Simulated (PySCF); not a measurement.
# C4H11FPSi+: runs on many settings, part 2 of 3

PySCF 2.14.0. Atoms count from 0. The steps go on from the part before.

**4. Indirect couplings: PBE0/def2-SVP**

Job settings and geometry (Å):

```
{"job": {"kind": "j", "xc": "PBE0", "basis": "def2-SVP", "scf": {"aux": "def2-qzvpp-jkfit"}}, "charge": 1, "multiplicity": 1}
C     -2.021864    -1.014707     1.534494
C     -1.139211    -0.229959     0.945375
C     -0.809507    -0.276678    -0.525288
C     -0.818859     1.126303    -1.131343
F      0.330152     1.805814    -0.723205
Si     0.913701    -1.104310    -0.736625
P      2.297912     0.525499     0.194019
H     -2.235076    -0.937663     2.585982
H     -2.577877    -1.759029     0.989015
H     -0.604913     0.523679     1.511282
H     -1.574968    -0.861890    -1.040138
H     -0.793223     1.111848    -2.223209
H     -1.669961     1.714786    -0.780273
H      1.119315    -2.245672     0.148888
H      1.431556    -1.166075    -2.104394
H      1.856447     1.296607     1.236987
H      3.460393     0.021500     0.747135
H      2.827223     1.476264    -0.640361
```

Level: PBE0/def2-SVP indirect spin-spin coupling, non-relativistic, gas phase.

The program printed:

```text
final grid: 139384 points
cycle   1  E = -888.4464983561  dE =  7.863e-01  |g| = 5.172e-01  |ddm| = 4.031e+00
cycle   2  E = -888.4186933518  dE =  2.781e-02  |g| = 6.663e-01  |ddm| = 1.223e+00
cycle   3  E = -888.5079817568  dE = -8.929e-02  |g| = 7.598e-02  |ddm| = 6.677e-01
cycle   4  E = -888.5089512677  dE = -9.695e-04  |g| = 3.490e-02  |ddm| = 1.061e-01
cycle   5  E = -888.5092548329  dE = -3.036e-04  |g| = 8.974e-03  |ddm| = 4.078e-02
cycle   6  E = -888.5092732209  dE = -1.839e-05  |g| = 3.568e-03  |ddm| = 1.286e-02
cycle   7  E = -888.5092763369  dE = -3.116e-06  |g| = 5.465e-04  |ddm| = 3.822e-03
cycle   8  E = -888.5092764136  dE = -7.677e-08  |g| = 1.602e-04  |ddm| = 7.786e-04
cycle   9  E = -888.5092764199  dE = -6.254e-09  |g| = 3.203e-05  |ddm| = 1.785e-04
cycle  10  E = -888.5092764202  dE = -2.588e-10  |g| = 1.091e-05  |ddm| = 4.814e-05
converged SCF energy = -888.5092764202

Indirect spin-spin couplings (Hz)
  i      j    bonds     total        FC       PSO       DSO        SD
  0 C    1 C    1    198.923   207.617    -8.860     0.166         -
  0 C    2 C    2     -2.538    -2.257    -0.271    -0.010         -
  0 C    3 C    3      8.606     8.540     0.106    -0.040         -
  0 C    4 F    4      0.976     0.855     0.430    -0.209    -0.099
  0 C    5 Si   3    -11.972   -11.617    -0.115     0.017    -0.257
  0 C    6 P    4     -1.134    -1.143     0.055    -0.052     0.006
  0 C    7 H    1    227.332   226.924    -0.193     0.601         -
  0 C    8 H    1    216.160   215.669    -0.157     0.648         -
  0 C    9 H    2     -7.437    -5.676    -1.307    -0.454         -
  0 C   10 H    3      6.610     6.862    -0.343     0.091         -
  0 C   11 H    4      1.007     1.074     0.234    -0.302         -
  0 C   12 H    4     -0.424    -0.454     0.087    -0.058         -
  0 C   14 H    4      2.821     2.994     0.129    -0.301         -
  1 C    2 C    1     90.205    90.988    -1.071     0.287         -
  1 C    3 C    2     -8.401    -8.356    -0.115     0.069         -
  1 C    4 F    3     -2.769    -2.650    -0.134     0.119    -0.104
  1 C    5 Si   2     10.363    10.010     0.091    -0.036     0.298
  1 C    6 P    3      4.540     4.569    -0.037     0.049    -0.041
  1 C    7 H    2     -5.620    -3.899    -1.242    -0.478         -
  1 C    8 H    2     -9.167    -7.364    -1.346    -0.456         -
  1 C    9 H    1    210.619   209.482     0.057     1.079         -
  1 C   10 H    2    -10.079    -9.930    -0.178     0.028         -
  1 C   11 H    3      7.982     8.098     0.235    -0.351         -
  1 C   12 H    3      5.211     4.998    -0.048     0.260         -
  1 C   13 H    3      0.769     0.635    -0.025     0.159         -
  1 C   14 H    3      3.476     3.759     0.083    -0.366         -
  1 C   15 H    4      0.460     0.352    -0.169     0.277         -
  1 C   16 H    4     -0.250    -0.113     0.035    -0.171         -
  2 C    3 C    1     84.323    84.846    -0.822     0.299         -
  2 C    4 F    2     39.645    39.752    -0.933     0.175     0.651
  2 C    5 Si   1    -65.723   -66.738     2.316    -0.132    -1.169
  2 C    6 P    2     -1.111    -0.957    -0.063     0.032    -0.122
  2 C    7 H    3     15.079    15.235     0.233    -0.388         -
  2 C    8 H    3     10.016    10.019    -0.121     0.119         -
  2 C    9 H    2      4.069     4.056     0.002     0.010         -
  2 C   10 H    1    171.995   170.214     0.592     1.189         -
  2 C   11 H    2     -2.335    -2.318    -0.032     0.016         -
  2 C   12 H    2     -3.095    -3.178     0.070     0.013         -
  2 C   13 H    2      6.640     6.844    -0.095    -0.109         -
  2 C   14 H    2      6.017     6.256    -0.099    -0.141         -
  2 C   15 H    3     -0.237    -0.261    -0.015     0.040         -
  2 C   16 H    3      1.319     1.587     0.071    -0.339         -
  2 C   17 H    3     -0.133     0.001     0.076    -0.210         -
  3 C    4 F    1   -251.667  -305.337    32.674     0.954    20.042
  3 C    5 Si   2      7.920     7.894    -0.079    -0.023     0.129
  3 C    6 P    3      1.005     0.878     0.220    -0.034    -0.059
  3 C    7 H    4     -1.628    -1.562     0.160    -0.226         -
  3 C    8 H    4     -1.912    -1.906     0.111    -0.117         -
  3 C    9 H    3      4.094     4.043    -0.132     0.182         -
  3 C   10 H    2     -4.042    -4.253     0.089     0.123         -
  3 C   11 H    1    204.849   204.288    -0.509     1.070         -
  3 C   12 H    1    216.206   215.737    -0.599     1.068         -
  3 C   13 H    3      3.522     3.763     0.128    -0.370         -
  3 C   14 H    3     -0.421    -0.395    -0.056     0.030         -
  3 C   16 H    4     -0.822    -0.548     0.153    -0.426         -
  3 C   17 H    4      0.325     0.400     0.120    -0.195         -
  4 F    5 Si   3    -25.175   -27.713     2.560    -0.095     0.073
  4 F    6 P    4    115.344   108.745     6.503     0.511    -0.416
  4 F    8 H    5      0.553     0.730     0.807    -0.908    -0.075
  4 F    9 H    4      1.191     0.302    -0.272     1.268    -0.107
  4 F   10 H    3     49.690    51.108     0.385    -1.628    -0.175
  4 F   11 H    2     57.335    52.783     8.321    -0.552    -3.217
  4 F   12 H    2     61.968    56.831     8.840    -0.565    -3.138
  4 F   13 H    4      9.874    10.877     0.381    -1.283    -0.102
  4 F   15 H    5     33.044    33.059    -1.450     1.430     0.005
  4 F   16 H    5     90.746    92.138     0.239    -1.837     0.205
  4 F   17 H    5     42.058    41.972    -1.224     1.464    -0.154
  5 Si   6 P    1    -26.870   -23.547     2.664    -0.097    -5.890
  5 Si   7 H    4      3.516     3.445    -0.140     0.157     0.054
  5 Si   8 H    4      3.381     3.390    -0.058     0.034     0.015
  5 Si   9 H    3     -2.292    -2.303    -0.044    -0.014     0.069
  5 Si  10 H    2      4.183     4.352     0.047     0.020    -0.236
  5 Si  11 H    3     -1.061    -1.072    -0.035    -0.013     0.058
  5 Si  12 H    3    -10.152   -10.081    -0.301     0.277    -0.047
  5 Si  13 H    1   -242.128  -242.415     1.006    -0.283    -0.436
  5 Si  14 H    1   -219.696  -220.035     1.011    -0.286    -0.385
  5 Si  15 H    2     -0.347    -0.481    -0.069     0.221    -0.018
  5 Si  16 H    2     -0.587    -0.784     0.023     0.166     0.009
  5 Si  17 H    2     -0.432    -0.640     0.009     0.202    -0.003
  6 P    7 H    5      0.291     0.302     0.182    -0.173    -0.019
  6 P    8 H    5      0.513     0.562     0.263    -0.287    -0.025
  6 P   10 H    3     18.916    18.868     0.473    -0.516     0.090
  6 P   12 H    4     -1.889    -1.880     0.523    -0.448    -0.084
  6 P   13 H    2     16.493    16.324     0.124    -0.085     0.130
  6 P   14 H    2     14.889    14.679     0.119    -0.060     0.151
  6 P   15 H    1    377.522   376.016     1.093     0.537    -0.124
  6 P   16 H    1    299.192   297.708     1.462     0.407    -0.385
  6 P   17 H    1    376.893   375.499     1.022     0.501    -0.129
  7 H    8 H    2     -5.990    -5.205     2.659    -3.444         -
  7 H    9 H    3      8.416     8.747     0.073    -0.404         -
  7 H   10 H    4     -0.960    -0.440     0.983    -1.504         -
  7 H   11 H    5     -0.223     0.168     0.878    -1.269         -
  7 H   14 H    5     -1.377    -0.742     0.581    -1.216         -
  7 H   15 H    6      0.166     0.038     0.076     0.052         -
  7 H   16 H    6     -0.313    -0.028     0.257    -0.542         -
  7 H   17 H    6     -0.497     0.003     0.441    -0.941         -
  8 H    9 H    3     11.286    12.703     1.639    -3.056         -
  8 H   11 H    5     -0.351    -0.167     0.536    -0.720         -
  8 H   13 H    5      0.267     0.069    -0.054     0.252         -
  8 H   14 H    5     -1.406    -0.919     0.294    -0.782         -
  8 H   16 H    6     -0.413     0.005     0.386    -0.804         -
  8 H   17 H    6     -0.518     0.022     0.503    -1.043         -
  9 H   10 H    3      6.712     7.434     1.727    -2.449         -
  9 H   11 H    4     -0.739    -0.269     1.179    -1.649         -
  9 H   14 H    4     -0.660     0.296     0.555    -1.511         -
  9 H   15 H    5      1.514     0.161    -1.480     2.832         -
  9 H   16 H    5     -0.530    -0.018     0.005    -0.517         -
  9 H   17 H    5     -0.413     0.185     0.130    -0.728         -
 10 H   11 H    3      2.230     1.866     0.006     0.359         -
 10 H   12 H    3      0.387     0.320     0.479    -0.412         -
 10 H   13 H    3     -0.612    -0.200     0.259    -0.671         -
 10 H   14 H    3     -0.439    -0.152     0.139    -0.426         -
 10 H   15 H    4     -1.014    -0.507     0.780    -1.287         -
 10 H   16 H    4      0.549     1.435     0.653    -1.540         -
 10 H   17 H    4     -0.833    -0.156     0.702    -1.379         -
 11 H   12 H    2    -10.465   -10.089     1.658    -2.033         -
 11 H   13 H    4     -0.970     0.001     0.588    -1.558         -
 11 H   14 H    4      0.467     0.006    -0.430     0.892         -
 11 H   15 H    5     -0.533    -0.039     0.845    -1.339         -
 11 H   16 H    5     -0.909    -0.009     0.601    -1.501         -
 12 H   13 H    4      0.567     1.278     0.810    -1.521         -
 12 H   14 H    4     -0.865    -0.353     0.844    -1.355         -
 12 H   15 H    5      0.256     0.311     0.414    -0.469         -
 12 H   17 H    5     -0.342     0.063     0.820    -1.225         -
 13 H   14 H    2      8.041    10.075     0.536    -2.570         -
 13 H   15 H    3     -1.197    -0.530     0.233    -0.900         -
 13 H   16 H    3      0.779     0.674    -0.038     0.143         -
 13 H   17 H    3      5.602     7.062     0.513    -1.973         -
 14 H   15 H    3      6.355     7.857     0.556    -2.058         -
 14 H   16 H    3     -1.003    -0.371     0.245    -0.877         -
 14 H   17 H    3      1.087     0.988    -0.056     0.155         -
 15 H   16 H    2     -9.791    -8.803     0.762    -1.750         -
 15 H   17 H    2    -13.654   -12.572     0.702    -1.784         -
 16 H   17 H    2    -10.074    -9.071     0.800    -1.803         -
```

Wall time 46 s (1 thread of Arm Neoverse V1, shared host); peak memory 0.84 GiB.

The basis is not made for couplings: without tight functions at the nuclei these values are rough.

Key values: J(P6,H15) 351.2 Hz, J(C3,F4) -251.7 Hz, J(Si5,H13) -242.1 Hz (means over like pairs).

**5. Nuclear shieldings: PBE0/pcSseg-1**

Settings changed since step 4:

```diff
@@ -1,2 +1,2 @@
-{"job": {"kind": "j", "xc": "PBE0", "basis": "def2-SVP", "scf": {"aux": "def2-qzvpp-jkfit"}}, "charge": 1, "multiplicity": 1}
+{"job": {"kind": "nmr", "xc": "PBE0", "basis": "pcSseg-1", "pop": false}, "charge": 1, "multiplicity": 1}
 C     -2.021864    -1.014707     1.534494
```

Level: GIAO PBE0/pcSseg-1 NMR shielding, non-relativistic, gas phase.

The program printed:

```text
coarse grid: 15504 points
cycle   1  E = -888.7336041869  dE =  8.281e-01  |g| = 5.292e-01  |ddm| = 3.643e+00
cycle   2  E = -888.7071626307  dE =  2.644e-02  |g| = 6.819e-01  |ddm| = 1.077e+00
cycle   3  E = -888.7949611307  dE = -8.780e-02  |g| = 7.799e-02  |ddm| = 5.947e-01
cycle   4  E = -888.7958661640  dE = -9.050e-04  |g| = 3.551e-02  |ddm| = 9.073e-02
cycle   5  E = -888.7961526674  dE = -2.865e-04  |g| = 8.903e-03  |ddm| = 3.599e-02
cycle   6  E = -888.7961695330  dE = -1.687e-05  |g| = 3.729e-03  |ddm| = 1.103e-02
cycle   7  E = -888.7961727349  dE = -3.202e-06  |g| = 6.524e-04  |ddm| = 3.383e-03
final grid: 139384 points
cycle   8  E = -888.8448695562  dE = -3.671e-05  |g| = 8.169e-03  |ddm| = 2.715e-02
cycle   9  E = -888.8448621446  dE =  7.412e-06  |g| = 1.030e-02  |ddm| = 1.544e-02
cycle  10  E = -888.8448858464  dE = -2.370e-05  |g| = 1.284e-03  |ddm| = 8.462e-03
cycle  11  E = -888.8448861322  dE = -2.858e-07  |g| = 2.620e-04  |ddm| = 1.127e-03
cycle  12  E = -888.8448861438  dE = -1.164e-08  |g| = 1.116e-04  |ddm| = 2.502e-04
cycle  13  E = -888.8448861467  dE = -2.867e-09  |g| = 3.061e-05  |ddm| = 1.093e-04
cycle  14  E = -888.8448861469  dE = -2.094e-10  |g| = 7.940e-06  |ddm| = 3.451e-05
converged SCF energy = -888.8448861469

GIAO shielding tensors (ppm)
atom      isotropic    diamagn.    paramagn.     s11        s22        s33       span
  0 C       51.283     252.092    -200.809    -64.524     57.137    161.236    225.760
  1 C       53.345     260.216    -206.871    -67.750     69.905    157.880    225.630
  2 C      147.973     255.372    -107.400    141.997    143.898    158.023     16.026
  3 C       93.946     242.653    -148.707     56.849     76.269    148.720     91.871
  4 F      388.965     478.942     -89.976    340.409    368.924    457.563    117.154
  5 Si     386.202     879.962    -493.760    351.443    373.162    434.001     82.558
  6 P      500.598     968.519    -467.921    481.770    495.668    524.355     42.585
  7 H       25.416      28.680      -3.264     22.247     24.370     29.631      7.384
  8 H       25.515      30.256      -4.741     21.376     24.881     30.289      8.913
  9 H       25.670      34.130      -8.460     23.045     23.626     30.340      7.296
 10 H       28.792      32.573      -3.781     25.365     26.994     34.015      8.650
 11 H       26.462      29.098      -2.636     21.924     26.060     31.401      9.477
 12 H       26.371      28.568      -2.197     21.883     26.082     31.147      9.264
 13 H       26.792      28.481      -1.689     23.408     24.503     32.465      9.057
 14 H       26.209      28.238      -2.029     22.385     23.704     32.538     10.153
 15 H       26.894      30.065      -3.171     22.102     25.252     33.330     11.228
 16 H       27.413      27.092       0.321     22.439     23.212     36.589     14.151
 17 H       27.121      28.378      -1.257     22.175     24.696     34.491     12.316
```

It took 25 s on 1 thread of Arm Neoverse V1, shared host; peak memory 0.87 GiB.

Key values: δ C0 135.6, C1 133.6, C3 93.0, C2 39.0, H7 6.30, H8 6.20 ppm.

(Continued in part 3 of 3.)
